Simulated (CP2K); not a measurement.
# AM1 run of GeHClOF (SMILES [O][GeH]([F])[Cl])

Aim: the energy change on altering one bond length of GeHClOF at AM1, from 2 runs. 

Program for the calculation: CP2K 2026.2.

3 further runs of the same task are left out: 3 that didn't finish.

## 1. The molecule

The species is GeHClOF (5 atoms), meant as a doublet with charge 0. SMILES: `[O][GeH]([F])[Cl]`. Geometry: a GFN2-xTB relaxation, a rough one for these elements and not checked as a minimum.

Bond lengths: O1–Ge2 1.610 Å, Ge2–F3 1.755 Å, Ge2–Cl4 2.097 Å, Ge2–H5 1.540 Å. Angles: O1–Ge2–F3 116.7°, O1–Ge2–Cl4 123.5°, F3–Ge2–Cl4 105.7°, O1–Ge2–H5 104.6°, F3–Ge2–H5 97.2°, Cl4–Ge2–H5 105.4°.

## 2. The energy at AM1

calc.inp

```
&GLOBAL
  PROJECT_NAME calc
  RUN_TYPE ENERGY
  PRINT_LEVEL MEDIUM
&END GLOBAL

&FORCE_EVAL
  METHOD QS
  &DFT
    MULTIPLICITY 2
    UKS T
    &QS
      METHOD AM1
      EPS_DEFAULT 1.0E-10
      &SE
        &COULOMB
          CUTOFF [angstrom] 50
          RC_RANGE [angstrom] 0
        &END COULOMB
        &EXCHANGE
          CUTOFF [angstrom] 50
          RC_RANGE [angstrom] 0
        &END EXCHANGE
      &END SE
    &END QS
    &POISSON
      PERIODIC NONE
      POISSON_SOLVER ANALYTIC
    &END POISSON
    &SCF
      SCF_GUESS ATOMIC
      EPS_SCF 1.0E-07
      MAX_SCF 30
      &OT
        MINIMIZER DIIS
        PRECONDITIONER FULL_SINGLE_INVERSE
      &END OT
      &OUTER_SCF
        EPS_SCF 1.0E-07
        MAX_SCF 8
      &END OUTER_SCF
    &END SCF
    &PRINT
      &MOMENTS
        PERIODIC F
        REFERENCE COM
        MAX_MOMENT 1
      &END MOMENTS
      &MO_CUBES
        NLUMO 3
        NHOMO -1
        WRITE_CUBE F
      &END MO_CUBES
      &HIRSHFELD OFF
      &END HIRSHFELD
    &END PRINT
  &END DFT
  &SUBSYS
    &CELL
      ABC 10.4 10.8 11
      PERIODIC NONE
    &END CELL
    &COORD
      SCALED T
      O    0.42767740   0.48287731   0.63684227
      Ge   0.47070240   0.48357824   0.49621864
      F    0.49056971   0.62915509   0.42782136
      Cl   0.38625625   0.37084491   0.36315773
      H    0.61374375   0.44670324   0.49845682
    &END COORD
  &END SUBSYS
&END FORCE_EVAL
```

On the command line:

```
OMP_NUM_THREADS=1 cp2k.psmp -i calc.inp -o calc.out
```

Output:

```text
CP2K| version string:                                       CP2K version 2026.2
[...]
 GLOBAL| Method name                                                        CP2K
[...]
 GLOBAL| Run type                                                         ENERGY
[...]
                             - Atoms:                                          5
[...]
                             - Spherical basis functions:                     17
[...]
 Number of electrons:                                                         13
[...]
     1 OT DIIS     0.80E-01    0.0     0.20158191       -44.0332051855 -4.40E+01
[...]
    15 OT DIIS     0.80E-01    0.0     0.00000008       -46.8266971812 -2.09E-11
  *** SCF run converged in    15 steps ***
  Core-core repulsion energy [eV]:                           1280.10080822288842
  Core Hamiltonian energy [eV]:                             -2146.33646206527237
  Two-electron integral energy [eV]:                         -815.96715577903001
  Electronic energy [eV]:                                   -2554.32003995478726
  Total energy [eV]:                                        -1274.21923173189907
  Atomic reference energy [eV]:                              1271.49288102824539
  Heat of formation [kcal/mol]:                               -62.87114578940626
[...]
 SE_DIPOLE| Moment [Debye]         -0.60238602       0.48605401      -1.10286395
 SE_DIPOLE| Derivative [a.u.]       0.00000000       0.00000000       0.00000000
 *** WARNING in qs_scf_post_se.F:140 :: Printing of MO cube files not ***
 *** implemented for Semi-Empirical method.                           ***
 ENERGY| Total FORCE_EVAL ( QS ) energy [hartree]            -46.826697181183214
[...]
```

Wall time 1.6 s (1 thread of Arm Neoverse V1, shared host).

## 3. The distorted shape, same level

gas.inp

```
&global
   project_name gas
   run_type ENERGY
   print_level MEDIUM
&end

&force_eval
   method Quickstep
   &dft
      multiplicity 2
      spin_polarized T
      &qs
         method AM1
         eps_default 1.0E-10
         &se
            &coulomb
               cutoff [angstrom] 50
               rc_range [angstrom] 0
            &end
            &exchange
               cutoff [angstrom] 50
               rc_range [angstrom] 0
            &end
         &end
      &end
      &poisson
         periodic NONE
         poisson_solver ANALYTIC
      &end
      &scf
         scf_guess ATOMIC
         eps_scf 1.0E-07
         max_scf 30
         &ot
            minimizer DIIS
            preconditioner FULL_SINGLE_INVERSE
         &end
         &outer_scf
            eps_scf 1.0E-07
            max_scf 8
         &end
      &end
      &print
         &moments
            periodic F
            reference COM
            max_moment 1
         &end
         &mo_cubes
            nlumo 3
            nhomo -1
            write_cube F
         &end
         &hirshfeld OFF
         &end
      &end
   &end
   &subsys
      &cell
         abc 10.4 12.4 11.1
         periodic NONE
      &end
      &coord
         SCALED T
         O    0.42767740   0.42168895   0.63746018
         Ge   0.47070240   0.42229944   0.49810342
         F    0.51043750   0.67588766   0.36253982
         Cl   0.38625625   0.32411234   0.36624126
         H    0.61374375   0.39018250   0.50032144
      &end
   &end
&end
```

On the command line:

```
OMP_NUM_THREADS=1 cp2k.psmp -i gas.inp -o gas.out
```

Output:

```text
CP2K| version string:                                       CP2K version 2026.2
[...]
 GLOBAL| Method name                                                        CP2K
[...]
 GLOBAL| Run type                                                         ENERGY
[...]
                             - Atoms:                                          5
[...]
                             - Spherical basis functions:                     17
[...]
 Number of electrons:                                                         13
[...]
     1 OT DIIS     0.80E-01    0.0     0.19908330       -44.0878174053 -4.41E+01
[...]
    20 OT DIIS     0.80E-01    0.0     0.00000009       -46.6856610120 -2.62E-10
  *** SCF run converged in    20 steps ***
  Core-core repulsion energy [eV]:                           1041.53791232861568
  Core Hamiltonian energy [eV]:                             -2097.28251130667059
  Two-electron integral energy [eV]:                         -429.27368683245624
  Electronic energy [eV]:                                   -2311.91935472289879
  Total energy [eV]:                                        -1270.38144239428311
  Atomic reference energy [eV]:                              1271.49288102824539
  Heat of formation [kcal/mol]:                                25.63038581139806
[...]
 SE_DIPOLE| Moment [Debye]         -1.36636017      -0.74181166      -0.46178479
 SE_DIPOLE| Derivative [a.u.]       0.00000000       0.00000000       0.00000000
 *** WARNING in qs_scf_post_se.F:140 :: Printing of MO cube files not ***
 *** implemented for Semi-Empirical method.                           ***
 ENERGY| Total FORCE_EVAL ( QS ) energy [hartree]            -46.685661011988486
[...]
```

It took 3.6 s on 1 thread of Arm Neoverse V1, shared host.

## 4. What came out

Level: AM1.

| quantity | value |
| --- | --- |
| first shape: total energy | -46.82670 Eh |
| first shape: dipole moment | 1.35 D |
| first shape: heat of formation | -62.9 kcal/mol |
| distorted shape: total energy | -46.68566 Eh |
| distorted shape: dipole moment | 1.62 D |
| distorted shape: heat of formation | 25.6 kcal/mol |
| energy change with the Ge2–F3 bond stretched from 1.755 to 3.510 Å | 3.838 eV |

**Reading.** With the Ge2–F3 bond stretched from 1.755 to 3.510 Å the energy rises by 3.84 eV (89 kcal/mol). The first shape isn't relaxed at this level, so the change isn't measured from a minimum.
